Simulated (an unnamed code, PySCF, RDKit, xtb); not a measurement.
# CH4F3GaO: which of the isomers drawn lies lowest?, part 3 of 3

A sample of isomers of CH4F3GaO is drawn. Aim: find which of them has the lowest free energy at 298.15 K, then its properties. The sample is small against all isomers, and the most stable one of this formula need not be in it. One structure proposed beforehand is put among the starts (marked given), to see whether the search confirms or beats it.

xtb, the unnamed code and PySCF; isolated molecules. The steps go on from the part before.

### 11 c383a at MP2/def2-TZVPP

The input, input.yaml:

```yaml
crystal:
  periodic: [false, false, false]
  atoms:
    - {symbol: C, position_ang: [0.543083, -0.912468, 0.970301]}
    - {symbol: F, position_ang: [-1.074174, 0.377948, -2.320045]}
    - {symbol: F, position_ang: [0.301185, 2.650443, -0.910799]}
    - {symbol: F, position_ang: [-1.749514, 1.033871, 0.535016]}
    - {symbol: Ga, position_ang: [-0.656655, 1.197849, -0.824114]}
    - {symbol: O, position_ang: [0.600920, -0.301370, -0.322964]}
    - {symbol: H, position_ang: [1.364346, -1.635698, 1.066238]}
    - {symbol: H, position_ang: [-0.430004, -1.395366, 1.135917]}
    - {symbol: H, position_ang: [0.673277, -0.111362, 1.706334]}
    - {symbol: H, position_ang: [0.510537, -0.954947, -1.032885]}
basis:
  gaussian:
    orbitals: def2-TZVPP
correlation:
  method: mp2
  frozen_orbitals: {H: 0, F: 1, C: 1, O: 1, Ga: 9}
```

The run is started by

```sh
$ dft run input.yaml --threads 2 --pin off --max-ram 5220MiB --events-out events.jsonl --progress --plain --runs-dir runs
```

The log of the run, cut to the lines that bear on the results:

```text
Warning: RAYON_NUM_THREADS=2 ignored (pool sized by the plan → 2); use --threads N
Functional definition: HF
  name "HF"
[...]
1644 factors; integrals over basis functions are off by at most 1.1e-3 eV
[...]
mean field -63592.20255484 eV, -2336.9703395474 hartree, gradient 2.8e-6 eV, S^2 0.000000; 0 other end points of the search recorded, 0 dependent functions left out
14 core orbitals not correlated: weight in the atoms' cores, before any rotation towards them, 1.000 or more for the frozen orbitals, at most 0.000 for the correlated occupied ones
reference -63592.20255484 eV, -2336.9703395474 hartree; 24, 24 occupied and 221, 221 virtual orbitals, 1644 factors
second order -38.09554721 eV of doubles, -0.00000000 eV of singles
Total energy: -63630.29810205 eV, -2338.3703250852 hartree
```

Run time: 9 s. Hardware: 2 threads of Arm Neoverse V1, shared host; peak memory 0.68 GiB.

### 12 c267a at CCSD(T)/def2-SVP

The input, input.yaml:

```yaml
basis:
  gaussian:
    orbitals: def2-SVP
crystal:
  periodic: [false, false, false]
  atoms:
    - symbol: C
      position_ang: [-2.427306, -0.964297, -2.627946]
    - symbol: F
      position_ang: [0.671655, 0.039940, -2.176831]
    - symbol: F
      position_ang: [-0.201341, -2.277358, -0.631176]
    - symbol: F
      position_ang: [-2.793574, 0.312959, -2.993467]
    - symbol: Ga
      position_ang: [-0.722201, -0.920274, -1.648172]
    - symbol: O
      position_ang: [-0.767482, 0.277104, 0.059150]
    - symbol: H
      position_ang: [-0.022799, 0.868756, -0.141759]
    - symbol: H
      position_ang: [-0.433047, -0.342873, 0.727686]
    - symbol: H
      position_ang: [-2.334909, -1.590720, -3.531463]
    - symbol: H
      position_ang: [-3.217810, -1.405192, -1.997098]
correlation:
  method: ccsd_t
  frozen_orbitals: {H: 0, F: 1, C: 1, O: 1, Ga: 9}
```

The run is started by

```sh
$ dft run input.yaml --threads 2 --pin off --max-ram 5220MiB --events-out events.jsonl --progress --plain --runs-dir runs
```

The log of the run, cut to the lines that bear on the results:

```text
Warning: RAYON_NUM_THREADS=2 ignored (pool sized by the plan → 2); use --threads N
Functional definition: HF
  name "HF"
[...]
1182 factors; integrals over basis functions are off by at most 1.3e-3 eV
[...]
mean field -63569.84769037 eV, -2336.1488134308 hartree, gradient 6.0e-7 eV, S^2 0.000000; 0 other end points of the search recorded, 0 dependent functions left out
14 core orbitals not correlated: weight in the atoms' cores, before any rotation towards them, 1.000 or more for the frozen orbitals, at most 0.000 for the correlated occupied ones
reference -63569.84769037 eV, -2336.1488134308 hartree; 24, 24 occupied and 84, 84 virtual orbitals, 1182 factors
second order -30.17011385 eV of doubles, -0.00000000 eV of singles
cycle   1  -29.73724933 eV  change    4.3e-1 eV  update   1.3e-1
[...]
cycle   9  -30.58783733 eV  change    1.0e-5 eV  update   1.9e-5
perturbative correction -0.62468746 eV, -0.0229568406 hartree
Total energy: -63601.06021516 eV, -2337.2958525601 hartree
```

Wall time 34 s (2 threads of Arm Neoverse V1, shared host); peak memory 0.77 GiB.

### 13 The ranking

Energies in kcal/mol from c383a; G adds the thermal terms to the CCSD(T)/def2-SVP + MP2/def2-TZVPP - MP2/def2-SVP energy. The columns left of the relaxed level are at the tight-binding geometries.

```
label                       SMILES     spin  GFN2-xTB  HF/STO-3G  r2SCAN-D4/def2-SVP  PBE0-D4/def2-SVP  HF/def2-SVP  MP2/def2-SVP  CCSD(T)/def2-SVP + MP2/def2-TZVPP - MP2/def2-SVP     G  share at equilibrium     T1
c383a     C[OH+][Ga-]([F])([F])[F]  singlet       0.0        0.0                 0.0               0.0          0.0           0.0                                               0.0   0.0               100.0 %  0.012
c267a  [OH2+][Ga-]([F])([F])[CH2]F  singlet      27.5       22.6                28.3              25.5         33.8          32.7                                              28.3  26.8               < 0.1 %  0.012
```

Lowest found: c383a, `C[OH+][Ga-]([F])([F])[F]`, a singlet. Bond lengths: F2–Ga5 1.756 Å, F3–Ga5 1.742 Å, F4–Ga5 1.752 Å, C1–O6 1.432 Å, Ga5–O6 2.020 Å, C1–H7 1.099 Å, C1–H8 1.099 Å, C1–H9 1.096 Å, O6–H10 0.969 Å. Some angles: F2–Ga5–F3 118.5°, F2–Ga5–F4 118.0°, F2–Ga5–O6 90.7°, F3–Ga5–F4 117.4°, F3–Ga5–O6 106.8°, F4–Ga5–O6 97.3°, C1–O6–Ga5 121.1°, C1–O6–H10 111.7°, Ga5–O6–H10 105.1°, O6–C1–H7 109.3°.

```xyz
10

C     0.5431   -0.9125    0.9703
F    -1.0742    0.3779   -2.3200
F     0.3012    2.6504   -0.9108
F    -1.7495    1.0339    0.5350
Ga   -0.6567    1.1978   -0.8241
O     0.6009   -0.3014   -0.3230
H     1.3643   -1.6357    1.0662
H    -0.4300   -1.3954    1.1359
H     0.6733   -0.1114    1.7063
H     0.5105   -0.9549   -1.0329
```

### 14 Density, orbitals and dipole (PBE0/def2-SVPD)

The input, input.yaml:

```yaml
crystal:
  periodic: [false, false, false]
  atoms:
    - {symbol: C, position_ang: [0.543083, -0.912468, 0.970301]}
    - {symbol: F, position_ang: [-1.074174, 0.377948, -2.320045]}
    - {symbol: F, position_ang: [0.301185, 2.650443, -0.910799]}
    - {symbol: F, position_ang: [-1.749514, 1.033871, 0.535016]}
    - {symbol: Ga, position_ang: [-0.656655, 1.197849, -0.824114]}
    - {symbol: O, position_ang: [0.600920, -0.301370, -0.322964]}
    - {symbol: H, position_ang: [1.364346, -1.635698, 1.066238]}
    - {symbol: H, position_ang: [-0.430004, -1.395366, 1.135917]}
    - {symbol: H, position_ang: [0.673277, -0.111362, 1.706334]}
    - {symbol: H, position_ang: [0.510537, -0.954947, -1.032885]}
basis:
  gaussian:
    orbitals: def2-SVPD
hamiltonian:
  xc: pbe0
output: {forces: true, orbitals: {seedname: orbitals}}
```

The run is started by

```sh
$ dft run input.yaml --threads 2 --pin off --max-ram 5220MiB --events-out events.jsonl --progress --plain --runs-dir runs
```

The log of the run, cut to the lines that bear on the results:

```text
Warning: RAYON_NUM_THREADS=2 ignored (pool sized by the plan → 2); use --threads N
Functional definition: PBE0
  name "PBE0"
[...]
1615 factors; their error is unknown
[...]
mean field -63649.25555159 eV, -2339.0669985059 hartree, gradient 4.2e-5 eV, S^2 0.000000; 0 other end points of the search recorded, 0 dependent functions left out
[...]
reference -63649.25559187 eV, -2339.0669999864 hartree; 38, 38 occupied and 144, 144 virtual orbitals, 1615 factors
[...]
Atom 5 at     0.600920    -0.301370    -0.322964 Å, force    -0.082638    -0.046780    -0.214792 eV/Å
Atom 6 at     1.364346    -1.635698     1.066238 Å, force    -0.051495     0.044053    -0.036958 eV/Å
Atom 7 at    -0.430004    -1.395366     1.135917 Å, force     0.044817     0.036739    -0.046689 eV/Å
Atom 8 at     0.673277    -0.111362     1.706334 Å, force    -0.008524    -0.031338    -0.049649 eV/Å
Atom 9 at     0.510537    -0.954947    -1.032885 Å, force     0.048895     0.069371     0.084808 eV/Å
Dipole moment:     0.496503    -0.955821     0.398632 e Å
```

Wall time 8.4 s (2 threads of Arm Neoverse V1, shared host); peak memory 0.58 GiB.

### 15 Electronic excitations (TD-CAM-B3LYP/def2-SVPD)

An in-house driver calls PySCF's response routines at TD-CAM-B3LYP/def2-SVPD; it has no typed input.

The log of the run:

```text
coarse grid: 43568 points
cycle   1  E = -2339.5441948890  dE = -2.462e-01  |g| = 1.102e+00  |ddm| = 4.048e+00
cycle   2  E = -2339.3832119943  dE =  1.610e-01  |g| = 1.576e+00  |ddm| = 2.332e+00
cycle   3  E = -2339.7444376629  dE = -3.612e-01  |g| = 6.921e-02  |ddm| = 1.296e+00
cycle   4  E = -2339.7449671769  dE = -5.295e-04  |g| = 4.422e-02  |ddm| = 1.033e-01
cycle   5  E = -2339.7452923254  dE = -3.251e-04  |g| = 6.871e-03  |ddm| = 3.815e-02
cycle   6  E = -2339.7453020499  dE = -9.724e-06  |g| = 1.666e-03  |ddm| = 8.716e-03
final grid: 92008 points
cycle   7  E = -2339.7452910432  dE = -2.256e-07  |g| = 1.663e-03  |ddm| = 4.792e-03
cycle   8  E = -2339.7452909873  dE =  5.589e-08  |g| = 1.783e-03  |ddm| = 2.386e-03
cycle   9  E = -2339.7452914160  dE = -4.286e-07  |g| = 1.285e-04  |ddm| = 1.221e-03
cycle  10  E = -2339.7452914189  dE = -2.870e-09  |g| = 2.329e-05  |ddm| = 1.310e-04
cycle  11  E = -2339.7452914190  dE = -1.291e-10  |g| = 1.080e-05  |ddm| = 3.730e-05
converged SCF energy = -2339.7452914190

Static polarisability (au): isotropic 42.643, principal 39.814 41.961 46.154

Singlet excitations
state   eV       nm        f      main configurations
  1   8.2134    151.0   0.01716   H->L 0.85
  2   8.4031    147.5   0.00358   H-1->L 0.75, H-1->L+1 0.13
  3   8.5574    144.9   0.00779   H-2->L 0.55, H-4->L 0.21, H-2->L+1 0.09
  4   8.6799    142.8   0.06128   H-3->L 0.57, H-5->L 0.14
  5   8.7007    142.5   0.03070   H-5->L 0.62, H-3->L 0.14, H-5->L+1 0.10
  6   8.7483    141.7   0.09631   H-4->L 0.51, H-2->L 0.20
  7   9.0352    137.2   0.13971   H-6->L 0.63, H->L+1 0.16
  8   9.6765    128.1   0.01658   H->L+1 0.56, H-6->L 0.18

Triplet excitations (Tamm-Dancoff, eV): 7.8001 8.0205 8.1135
```

The roots found:

```
excited state  energy (eV)  strength
            1        8.213    0.0172
            2        8.403    0.0036
            3        8.557    0.0078
            4        8.680    0.0613
            5        8.701    0.0307
            6        8.748    0.0963
            7        9.035    0.1397
            8        9.677    0.0166
```

### 16 NMR shieldings (GIAO PBE0/pcSseg-1)

An in-house driver calls PySCF's response routines at GIAO PBE0/pcSseg-1; it has no typed input.

The log of the run:

```text
coarse grid: 43568 points
cycle   1  E = -2339.1162537044  dE = -2.079e-01  |g| = 1.438e+00  |ddm| = 2.976e+00
cycle   2  E = -2338.7222780502  dE =  3.940e-01  |g| = 2.221e+00  |ddm| = 1.905e+00
cycle   3  E = -2339.3646075099  dE = -6.423e-01  |g| = 1.578e-01  |ddm| = 1.278e+00
cycle   4  E = -2339.3672613498  dE = -2.654e-03  |g| = 8.443e-02  |ddm| = 1.101e-01
cycle   5  E = -2339.3682208431  dE = -9.595e-04  |g| = 1.468e-02  |ddm| = 4.161e-02
cycle   6  E = -2339.3682538303  dE = -3.299e-05  |g| = 3.865e-03  |ddm| = 8.137e-03
cycle   7  E = -2339.3682556117  dE = -1.781e-06  |g| = 4.179e-04  |ddm| = 1.927e-03
final grid: 92008 points
cycle   8  E = -2339.3681862564  dE = -1.650e-07  |g| = 4.866e-04  |ddm| = 1.113e-03
cycle   9  E = -2339.3681862279  dE =  2.846e-08  |g| = 6.660e-04  |ddm| = 5.232e-04
cycle  10  E = -2339.3681862896  dE = -6.164e-08  |g| = 7.616e-05  |ddm| = 3.224e-04
cycle  11  E = -2339.3681862903  dE = -7.362e-10  |g| = 1.872e-05  |ddm| = 4.605e-05
converged SCF energy = -2339.3681862903

GIAO shielding tensors (ppm)
atom      isotropic    diamagn.    paramagn.     s11        s22        s33       span
  0 C      128.100     244.633    -116.533     97.362    104.891    182.047     84.685
  1 F      385.737     476.861     -91.124    334.713    374.034    448.463    113.750
  2 F      391.574     475.917     -84.343    347.892    375.153    451.678    103.786
  3 F      393.719     476.732     -83.013    369.590    371.445    440.121     70.531
  4 Ga    1662.470    2640.695    -978.225   1441.180   1745.689   1800.541    359.361
  5 O      310.316     396.628     -86.312    256.205    306.260    368.484    112.278
  6 H       27.477      27.740      -0.263     23.103     25.002     34.327     11.223
  7 H       27.213      29.057      -1.844     22.767     25.343     33.528     10.761
  8 H       27.321      28.895      -1.573     23.386     25.226     33.352      9.966
  9 H       29.258      32.695      -3.437     18.739     27.258     41.777     23.038
```

Isotropic shieldings, averaged over atoms that the bond graph makes equivalent (absolute, not shifts):

```
     atoms  shielding (ppm)
        C1            128.1
F2, F3, F4            390.3
       Ga5           1662.5
        O6            310.3
H7, H8, H9            27.34
       H10            29.26
```

### 17 The cation at the same geometry (PBE0/def2-SVPD)

input.yaml, as its differences from that of step 14:

```diff
@@ -14,6 +14,5 @@
 basis:
-  gaussian:
-    orbitals: def2-SVPD
-hamiltonian:
-  xc: pbe0
-output: {forces: true, orbitals: {seedname: orbitals}}
+  gaussian: {orbitals: def2-SVPD}
+total_charge: 1
+magnetization: {spin_polarized: true, initial_magnetization: 1}
+hamiltonian: {xc: {name: PBE0}}
```

The run is started by

```sh
$ dft run input.yaml --threads 2 --pin off --max-ram 5220MiB --events-out events.jsonl --progress --plain --runs-dir runs
```

The log of the run, cut to the lines that bear on the results:

```text
Warning: RAYON_NUM_THREADS=2 ignored (pool sized by the plan → 2); use --threads N
Functional definition: PBE0
  name "PBE0"
[...]
1615 factors; their error is unknown
[...]
mean field -63636.52347142 eV, -2338.5991031899 hartree, gradient 9.9e-6 eV, S^2 0.755791; 6 other end points of the search recorded, 0 dependent functions left out
reference -63636.52351751 eV, -2338.5991048837 hartree; 38, 37 occupied and 144, 145 virtual orbitals, 1615 factors
Total energy: -63636.52351751 eV, -2338.5991048837 hartree
```

Wall time 56 s (2 threads of Arm Neoverse V1, shared host); peak memory 1.1 GiB.

Difference from the parent: 12.73 eV.

### 18 The anion at the same geometry (PBE0/def2-SVPD)

The input, input.yaml:

```yaml
crystal:
  periodic: [false, false, false]
  atoms:
    - symbol: C
      position_ang: [0.543083, -0.912468, 0.970301]
    - symbol: F
      position_ang: [-1.074174, 0.377948, -2.320045]
    - symbol: F
      position_ang: [0.301185, 2.650443, -0.910799]
    - symbol: F
      position_ang: [-1.749514, 1.033871, 0.535016]
    - symbol: Ga
      position_ang: [-0.656655, 1.197849, -0.824114]
    - symbol: O
      position_ang: [0.600920, -0.301370, -0.322964]
    - symbol: H
      position_ang: [1.364346, -1.635698, 1.066238]
    - symbol: H
      position_ang: [-0.430004, -1.395366, 1.135917]
    - symbol: H
      position_ang: [0.673277, -0.111362, 1.706334]
    - symbol: H
      position_ang: [0.510537, -0.954947, -1.032885]
basis:
  gaussian:
    orbitals: def2-SVPD
total_charge: -1
magnetization:
  spin_polarized: true
  initial_magnetization: 1
hamiltonian:
  xc: {name: PBE0}
scf:
  lower_state_search: "off"
```

The run is started by

```sh
$ dft run input.yaml --threads 2 --pin off --max-ram 5220MiB --events-out events.jsonl --progress --plain --runs-dir runs
```

The log of the run, cut to the lines that bear on the results:

```text
Warning: RAYON_NUM_THREADS=2 ignored (pool sized by the plan → 2); use --threads N
Functional definition: PBE0
  name "PBE0"
[...]
1615 factors; their error is unknown
[...]
mean field -63648.91871531 eV, -2339.0546200010 hartree, gradient 6.2e-6 eV, S^2 0.750551; 0 other end points of the search recorded, 0 dependent functions left out
reference -63648.91876025 eV, -2339.0546216524 hartree; 39, 38 occupied and 143, 144 virtual orbitals, 1615 factors
Total energy: -63648.91876025 eV, -2339.0546216524 hartree
Checks for a lower state left out: stability, starts, cluster_reference, orbital_swaps, neighbouring_geometries, increment
```

Run time: 8.7 s. Hardware: 2 threads of Arm Neoverse V1, shared host; peak memory 0.65 GiB.

Parent less the species with the added electron: -0.34 eV. The extra electron isn't bound at this geometry, so the number measures the basis, not the molecule.

### 19 The triplet at the same geometry (PBE0/def2-SVPD)

input.yaml, as its differences from that of step 18:

```diff
@@ -24,11 +24,4 @@
 basis:
-  gaussian:
-    orbitals: def2-SVPD
-total_charge: -1
-magnetization:
-  spin_polarized: true
-  initial_magnetization: 1
-hamiltonian:
-  xc: {name: PBE0}
-scf:
-  lower_state_search: "off"
+  gaussian: {orbitals: def2-SVPD}
+magnetization: {spin_polarized: true, initial_magnetization: 2}
+hamiltonian: {xc: {name: PBE0}}
```

The run is started by

```sh
$ dft run input.yaml --threads 2 --pin off --max-ram 5220MiB --events-out events.jsonl --progress --plain --runs-dir runs
```

The log of the run, cut to the lines that bear on the results:

```text
Warning: RAYON_NUM_THREADS=2 ignored (pool sized by the plan → 2); use --threads N
Functional definition: PBE0
  name "PBE0"
[...]
1615 factors; their error is unknown
[...]
mean field -63641.46091878 eV, -2338.7805510337 hartree, gradient 1.7e-5 eV, S^2 2.005510; 8 other end points of the search recorded, 0 dependent functions left out
reference -63641.46097052 eV, -2338.7805529348 hartree; 39, 37 occupied and 143, 145 virtual orbitals, 1615 factors
Total energy: -63641.46097052 eV, -2338.7805529348 hartree
```

Wall time 40 s (2 threads of Arm Neoverse V1, shared host); peak memory 0.83 GiB.

It lies 7.79 eV above the singlet.

### 20 Summary of results

What follows sums up all 3 parts.

| quantity | value |
| --- | --- |
| lowest structure found | C[OH+][Ga-]([F])([F])[F], singlet |
| next finalist | [OH2+][Ga-]([F])([F])[CH2]F, singlet, 26.8 kcal/mol higher in G |
| share at equilibrium, among the finalists | 100.0 % |
| funnel | 22 starts, 16 minima at GFN2-xTB, 9 screening runs, 2 rescued, 3 relaxed, 2 ranked |
| dipole moment (PBE0/def2-SVPD) | 5.52 D |
| HOMO energy (PBE0/def2-SVPD) | -10.56 eV |
| LUMO energy (PBE0/def2-SVPD) | -1.08 eV |
| HOMO–LUMO gap (PBE0/def2-SVPD) | 9.47 eV |
| lowest excitation (TD-CAM-B3LYP/def2-SVPD) | 8.21 eV (f = 0.017) |
| strongest of the states computed, same level | 9.04 eV (f = 0.140) |
| lowest triplet excitation, same level, Tamm-Dancoff | 7.80 eV |
| vertical ionisation energy | 12.73 eV |
| vertical electron affinity | -0.34 eV (unbound: the value depends on the basis) |
| vertical triplet less singlet | +7.79 eV |

The search ends on `C[OH+][Ga-]([F])([F])[F]`. Among the finalists first place is clear (26.8 kcal/mol); structures outside the list aren't covered. GFN2-xTB, HF/STO-3G, r2SCAN-D4/def2-SVP, PBE0-D4/def2-SVP, HF/def2-SVP and MP2/def2-SVP already put its bonding pattern lowest among the structures in one piece. The structure proposed beforehand is the winner. The search is not exhaustive (a finite list of starts, one conformer a finalist), so a lower isomer can't be ruled out. Only 10 drawn patterns were tried, so whole families of isomers are missing, and the result ranks this sample alone.
